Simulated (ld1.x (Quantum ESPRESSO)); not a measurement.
**An ultrasoft potential for iron, from input to tests**

Do these settings give a usable potential? It is generated, then checked for transferability, scattering, ghosts and hardness.

Program: ld1.x (Quantum ESPRESSO) 7.5. Reference atom: PBE, scalar-relativistic, spherical and spin-unpolarised. All values are calculated.

### 1 The design

The settings as typed:

- element: iron (Fe, Z = 26)
- type: ultrasoft
- frozen core: [Ar]
- valence charge: 8
- reference configuration: 3d7 4s1 4p0
- partial waves: 4s (bound): rcut 2.76, rcutus 3.52 bohr; 4s channel at 0.05 Ry: rcut 2.76, rcutus 3.52 bohr; 4p (bound, empty): rcut 3.10, rcutus 3.52 bohr; 4p channel at 1.2 Ry: rcut 3.10, rcutus 3.52 bohr; 3d (bound): rcut 2.20, rcutus 2.76 bohr; 3d channel at 0.1 Ry: rcut 2.20, rcutus 2.76 bohr
- local potential: all-electron potential smoothed inside 2.34 bohr (lloc = -1)
- core correction: not asked for
- augmentation charge: built from norm-conserving waves at rcut, not smoothed further

An earlier all-electron run gives the scale for the radii.

All-electron outer shells of the reference configuration (PBE, scalar-relativistic, ld1.x):

| shell | level (eV) | outermost node (bohr) | outermost maximum (bohr) |
| --- | --- | --- | --- |
| 3s | -89.48 | 0.33 | 0.70 |
| 3p | -55.64 | 0.30 | 0.72 |
| 4s | -4.25 | 1.01 | 2.53 |
| 3d | -3.81 | – | 0.73 |
| 4p | -0.87 | 1.12 | 3.78 |

### 2 The generation run

File Fe.in:

```
 &input
   title='Fe', zed=26., rel=1, dft='PBE', iswitch=3,
   config='[Ar] 3d7 4s1 4p0',
   nld=3, rlderiv=3.80, eminld=-2.0, emaxld=5.0, deld=0.02
 /
 &inputp
   pseudotype=3, tm=.true., lloc=-1, rcloc=2.34,
   nlcc=.false.,
   file_pseudopw='Fe.UPF', file_wfcaegen='ae.wfc', file_wfcncgen='nc.wfc', file_beta='beta', file_chi='chi', file_wfcusgen='us.wfc'
 /
6
4S  1  0   1.00   0.00  2.76  3.52  0.0
4S  1  0   0.00   0.05  2.76  3.52  0.0
4P  2  1   0.00   0.00  3.10  3.52  0.0
4P  2  1   0.00   1.20  3.10  3.52  0.0
3D  3  2   7.00   0.00  2.20  2.76  0.0
3D  3  2   0.00   0.10  2.20  2.76  0.0
 &test
   configts(1)='3d7 4s1 4p0'
 /
```

On the command line:

```console
$ ld1.x < Fe.in > Fe.out
```

What the program wrote to Fe.out (without the banner and most projector matrices):

```text
     Program LD1 v.7.5
     --------------------------- All-electron run ----------------------------

     Fe
     scalar relativistic calculation

     atomic number is 26.00
     dft =PBE   lsd =0 sic =0 latt =0  beta=0.20 tr2=1.0E-14
     Exchange-correlation= PBE
                           (   1   4   3   4   0   0   0)
     mesh =1191 r(mesh) = 101.18024 a.u. xmin = -7.00 dx = 0.01250
     1 Ry =  13.60569312 eV, c = 137.03599908

     n l     nl                  e(Ry)          e(Ha)          e(eV)
     1 0     1S 1( 2.00)      -514.0841      -257.0421     -6994.4707
     2 0     2S 1( 2.00)       -59.8784       -29.9392      -814.6866
     2 1     2P 1( 6.00)       -50.9691       -25.4846      -693.4702
     3 0     3S 1( 2.00)        -6.5767        -3.2883       -89.4800
     3 1     3P 1( 6.00)        -4.0898        -2.0449       -55.6443
     3 2     3D 1( 7.00)        -0.2803        -0.1402        -3.8141
     4 0     4S 1( 1.00)        -0.3127        -0.1564        -4.2548
     4 1     4P 1( 0.00)        -0.0638        -0.0319        -0.8674

     final scf error:  9.9E-15 reached in  29 iterations

     Etot =   -2544.960455 Ry,   -1272.480228 Ha,  -34625.950962 eV

     Ekin =    2575.357178 Ry,    1287.678589 Ha,   35039.519449 eV
     Encl =   -6093.264317 Ry,   -3046.632159 Ha,  -82903.084416 eV
     Eh   =    1084.429008 Ry,     542.214504 Ha,   14754.408296 eV
     Exc  =    -111.482324 Ry,     -55.741162 Ha,   -1516.794291 eV

     normalization and overlap integrals

     s(1S/1S) =  1.000000  <r> =   0.0585  <r2> =    0.0046  r(max) =   0.0385
     s(2S/2S) =  1.000000  <r> =   0.2669  <r2> =    0.0841  r(max) =   0.2213
     s(2P/2P) =  1.000000  <r> =   0.2355  <r2> =    0.0682  r(max) =   0.1790
     s(3S/3S) =  1.000000  <r> =   0.8143  <r2> =    0.7666  r(max) =   0.6990
     s(3P/3P) =  1.000000  <r> =   0.8648  <r2> =    0.8849  r(max) =   0.7167
     s(3D/3D) =  1.000000  <r> =   1.2744  <r2> =    2.3368  r(max) =   0.7257
     s(4S/4S) =  1.000000  <r> =   3.2052  <r2> =   12.0768  r(max) =   2.5330
     s(4P/4P) =  1.000000  <r> =   5.1768  <r2> =   32.7389  r(max) =   3.7788

     ------------------------ End of All-electron run ------------------------

     --------------------- Generating US pseudopotential ---------------------

      Generating local potential from pseudized AE potential:
      Matching radius rcloc =   2.3400

      Local pseudo, rcloc= 2.321 Estimated cut-off energy=     4.52 Ry

      Wfc   4S  rcut= 2.765  Using Troullier-Martins method
      Wfc-us  4S rcutus= 3.550  Estimated cut-off energy=     3.83 Ry

      Wfc   4S  rcut= 2.765  Using Troullier-Martins method
      Wfc-us  4S rcutus= 3.550  Estimated cut-off energy=     5.25 Ry

      Wfc   4P  rcut= 3.133  Using Troullier-Martins method
      Wfc-us  4P rcutus= 3.550  Estimated cut-off energy=     5.90 Ry

      Wfc   4P  rcut= 3.133  Using Troullier-Martins method
      Wfc-us  4P rcutus= 3.550  Estimated cut-off energy=    11.03 Ry

      Wfc   3D  rcut= 2.208  Using Troullier-Martins method
      Wfc-us  3D rcutus= 2.765  Estimated cut-off energy=    15.45 Ry

      Wfc   3D  rcut= 2.208  Using Troullier-Martins method
      Wfc-us  3D rcutus= 2.765  Estimated cut-off energy=    27.80 Ry

     ------------------- End of pseudopotential generation -------------------

     [... the all-electron block is printed once more ...]


     Computing logarithmic derivative in   3.80255
     Computing logarithmic derivative in   3.80255
     Computing the partial wave expansion
     R is outside the sphere for l=    0 j= 0.00
     R is outside the sphere for l=    0 j= 0.00
     R is outside the sphere for l=    1 j= 0.00
     R is outside the sphere for l=    1 j= 0.00
     R is outside the sphere for l=    2 j= 0.00
     R is outside the sphere for l=    2 j= 0.00

     ---------------------- Testing the pseudopotential ----------------------

     Fe
     scalar relativistic calculation

     atomic number is 26.00   valence charge is  8.00
     dft =PBE   lsd =0 sic =0 latt =0  beta=0.20 tr2=1.0E-14
     mesh =1191 r(mesh) = 101.18024 xmin = -7.00 dx = 0.01250

     n l     nl             e AE (Ry)        e PS (Ry)    De AE-PS (Ry)
     3 2     3D   1( 7.00)       -0.28033       -0.28033        0.00000
     1 0     4S   1( 1.00)       -0.31273       -0.31273        0.00000
     2 1     4P   1( 0.00)       -0.06376       -0.06376        0.00000

     eps = 9.5E-15  iter =197

     Etot =   -2544.960455 Ry,   -1272.480228 Ha,  -34625.950962 eV
     Etotps =   -38.716375 Ry,     -19.358188 Ha,    -526.763118 eV

     Ekin =       4.559146 Ry,       2.279573 Ha,      62.030339 eV
     Encl =     -87.100962 Ry,     -43.550481 Ha,   -1185.068966 eV
     Ehrt =      38.753323 Ry,      19.376662 Ha,     527.265823 eV
     Ecxc =      -7.922770 Ry,      -3.961385 Ha,    -107.794777 eV
     Epseu=      12.994888 Ry,       6.497444 Ha,     176.804463 eV

     ---------------------- End of pseudopotential test ----------------------
```

It took 3.4 s on 1 thread, shared host. (Generation and the later configuration tests together.)

Partial waves on a coarse radial grid (AE all-electron, PS pseudo):

```tsv
r (bohr)	4p AE	4p PS	3d AE	3d PS
0.176	0.0756	0.0040	0.2110	0.0014
0.352	-0.0462	0.0159	0.5883	0.0109
0.528	-0.1320	0.0351	0.8111	0.0346
0.704	-0.1364	0.0607	0.8772	0.0749
0.880	-0.0911	0.0913	0.8518	0.1303
1.056	-0.0255	0.1257	0.7872	0.1953
1.232	0.0442	0.1623	0.7111	0.2618
1.408	0.1105	0.1996	0.6358	0.3208
1.584	0.1702	0.2364	0.5663	0.3648
1.760	0.2228	0.2713	0.5040	0.3891
1.936	0.2681	0.3035	0.4490	0.3927
2.112	0.3068	0.3323	0.4007	0.3785
2.288	0.3394	0.3575	0.3581	0.3521
2.464	0.3665	0.3788	0.3207	0.3199
2.640	0.3887	0.3965	0.2877	0.2877
2.816	0.4063	0.4109	0.2584	0.2584
2.992	0.4201	0.4223	0.2323	0.2323
3.168	0.4303	0.4311	0.2091	0.2091
3.344	0.4373	0.4375	0.1884	0.1884
3.520	0.4417	0.4417	0.1698	0.1698
3.696	0.4436	0.4436	0.1532	0.1532
3.872	0.4435	0.4435	0.1383	0.1383
4.048	0.4417	0.4417	0.1249	0.1249
4.224	0.4383	0.4383	0.1128	0.1128
4.400	0.4336	0.4336	0.1020	0.1020
4.576	0.4279	0.4279	0.0923	0.0923
```

### 3 Testing the new file in other configurations

File Fe.test.in:

```
 &input
   title='Fe', zed=26., rel=1, dft='PBE', iswitch=2,
   config='[Ar] 3d7 4s1 4p0'
 /
 &test
   file_pseudo='Fe.UPF', nconf=8,
   configts(1)='3d7 4s1 4p0',
   configts(2)='3d6 4s2 4p0',
   configts(3)='3d6 4s1 4p0',
   configts(4)='3d6 4s0 4p0',
   configts(5)='3d5 4s0 4p0',
   configts(6)='3d6 4s1.5 4p0',
   configts(7)='3d5 4s2 4p1',
   configts(8)='3d7 4s0 4p0'
 /
```

On the command line:

```console
$ ld1.x < Fe.test.in > Fe.test.out
```

Fe.test.out, the pseudopotential blocks, each with the warnings that came before it:

```text
     ---------------------- Testing the pseudopotential ----------------------

     Fe
     scalar relativistic calculation

     atomic number is 26.00   valence charge is  8.00
     dft =PBE   lsd =0 sic =0 latt =0  beta=0.20 tr2=1.0E-14
     mesh =1191 r(mesh) = 101.18024 xmin = -7.00 dx = 0.01250

     n l     nl             e AE (Ry)        e PS (Ry)    De AE-PS (Ry)
     3 2     3D   1( 7.00)       -0.28033       -0.28033        0.00000
     1 0     4S   1( 1.00)       -0.31273       -0.31273        0.00000
     2 1     4P   1( 0.00)       -0.06376       -0.06376        0.00000

     eps = 8.9E-15  iter =138

     Etot =   -2544.960455 Ry,   -1272.480228 Ha,  -34625.950962 eV
     Etotps =   -38.716375 Ry,     -19.358188 Ha,    -526.763118 eV

     Ekin =       4.559146 Ry,       2.279573 Ha,      62.030339 eV
     Encl =     -87.100962 Ry,     -43.550481 Ha,   -1185.068966 eV
     Ehrt =      38.753323 Ry,      19.376662 Ha,     527.265823 eV
     Ecxc =      -7.922770 Ry,      -3.961385 Ha,    -107.794777 eV
     Epseu=      12.994888 Ry,       6.497444 Ha,     176.804463 eV

     ---------------------- End of pseudopotential test ----------------------

     Warning: n=3, l=2 expected 0 nodes, found 1
     ---------------------- Testing the pseudopotential ----------------------

     Fe
     [...]
     n l     nl             e AE (Ry)        e PS (Ry)    De AE-PS (Ry)
     3 2     3D   1( 6.00)       -0.55159       -0.62319        0.07160  !
     1 0     4S   1( 2.00)       -0.38894       -0.40259        0.01365  !
     2 1     4P   1( 0.00)       -0.09741       -0.09351       -0.00390

     eps = 9.3E-15  iter = 53

     Etot =   -2544.902313 Ry,   -1272.451157 Ha,  -34625.159902 eV
     Etotps =   -38.621135 Ry,     -19.310567 Ha,    -525.467306 eV
     dEtot_ae =       0.058142 Ry
     dEtot_ps =       0.095240 Ry,   Delta E=      -0.037099 Ry

     [...]
     ---------------------- End of pseudopotential test ----------------------

     ---------------------- Testing the pseudopotential ----------------------

     Fe
     [...]
     n l     nl             e AE (Ry)        e PS (Ry)    De AE-PS (Ry)
     3 2     3D   1( 6.00)       -1.17273       -1.28285        0.11013  !
     1 0     4S   1( 1.00)       -0.90612       -0.93950        0.03338  !
     2 1     4P   1( 0.00)       -0.53939       -0.53340       -0.00599  !

     eps = 5.8E-15  iter = 51

     Etot =   -2544.260749 Ry,   -1272.130374 Ha,  -34616.430970 eV
     Etotps =   -37.956988 Ry,     -18.978494 Ha,    -516.431131 eV
     dEtot_ae =       0.699707 Ry
     dEtot_ps =       0.759387 Ry,   Delta E=      -0.059680 Ry

     [...]
     ---------------------- End of pseudopotential test ----------------------
```

5 tests gave no usable energy difference (3d6 4s0 4p0; 3d5 4s0 4p0; 3d6 4s1.5 4p0; 3d5 4s2 4p1; others); the test run stopped with "negative rho".

Energies count from the reference configuration 3d7 4s1 4p0; the error is all-electron less pseudo. A star marks tests that logged a warning.

```csv
valence configuration,charge,ΔE all-electron (eV),error AE − PS (meV)
3d6 4s2 4p0 *,0,0.791,-505
3d6 4s1 4p0,+1,9.520,-812
```

### 4 Logarithmic derivatives

Taken from the files of the generation run. The phase is arctan(r·u′/u) with u = r·R, unwrapped, with energies in Ry. A pole is an energy at which the radial function vanishes at the test radius. The pseudo phase is shifted by a multiple of π to meet the all-electron one at the reference energy. Levels narrower than the energy grid can be missing from the poles. The last column is the largest difference on the grid between −1 and +1 Ry.

| channel | radius (bohr) | reference (Ry) | poles AE | poles PS | window around the reference with phases within 0.05 rad (Ry) | largest difference near zero (rad) |
| --- | --- | --- | --- | --- | --- | --- |
| s | 3.80 | -0.31 | 0.11, 3.38 | 0.11, 2.16, 4.37 | below 1.1 | 0.008 |
| p | 3.80 | -0.06 | 0.70, 4.07 | 1.04 | below 0.3 | 0.089 |
| d | 3.80 | -0.28 | -0.25, 1.81 | -0.25, 0.17, 4.03 | -0.3 to -0.1 | 2.842 |

Phases (rad) along the scan:

```tsv
E (Ry)	d AE	d PS	p AE	p PS
-2.00	1.391	1.393	1.374	1.385
-1.52	1.366	1.371	1.340	1.354
-1.04	1.327	1.337	1.280	1.298
-0.56	1.238	1.262	1.129	1.151
-0.08	-1.878	-1.825	0.096	0.096
0.40	-2.299	-5.141	-1.411	-1.359
0.88	-4.040	-5.540	-1.631	-1.542
1.36	-4.572	-6.788	-1.779	-1.611
1.84	-4.720	-7.468	-2.120	-1.653
2.32	-4.824	-7.663	-3.911	-1.686
2.80	-4.987	-7.751	-4.484	-1.718
3.28	-5.885	-7.802	-4.617	-1.754
3.76	-7.508	-7.838	-4.682	-1.799
4.24	-7.721	-7.865	-4.728	-1.862
4.72	-7.799	-7.890	-4.771	-1.962
```

### 5 Plane-wave convergence, by spherical Bessel functions

A separate test, outside the generator: the pseudo-atom's Hamiltonian at the reference potential is diagonalised in spherical Bessel functions j_l(qr) that vanish at 20 bohr, with q² up to the cutoff.

Even at 400 Ry an occupied level stays 62 mRy from its reference, so no cutoffs are read; the levels have long settled, so the basis size isn't the cause: the level found isn't the valence state, or the test fails for this file. The ghost test is not conclusive.

### 6 Results

```
                                                quantity                                         value
                                                 cutoffs                                not determined
                                            bound ghosts                                not determined
                            largest test error (AE − PS)  -812 meV, for 3d6 4s1 4p0 (5 tests unsolved)
largest phase difference near zero energy, channels read                                     2.842 rad
         lowest eigenvalue of the overlap (Bessel basis)                                     0.134 (p)
```

What this shows: The worst unpolarised test, 3d6 4s1 4p0, is off by 812 meV on 9.5 eV; by total energies transferability rates as poor. The test run broke off, so later configurations gave nothing; the verdict rests on few tests. Even at 400 Ry an occupied level stays 62 mRy from its reference, so no cutoffs are read; the levels have long settled, so the basis size isn't the cause: the level found isn't the valence state, or the test fails for this file. Ghosts could not be judged. Of the channels read, d scatters worst near zero energy, by up to 2.84 rad. A step near π is an extra or missing state, not a misfit of shape. The pseudo curves have a pole with no partner nearby in the atom's: d at 0.17 Ry. At positive energy that is a spurious or a displaced resonance. All of this concerns the isolated atom, not yet a solid.
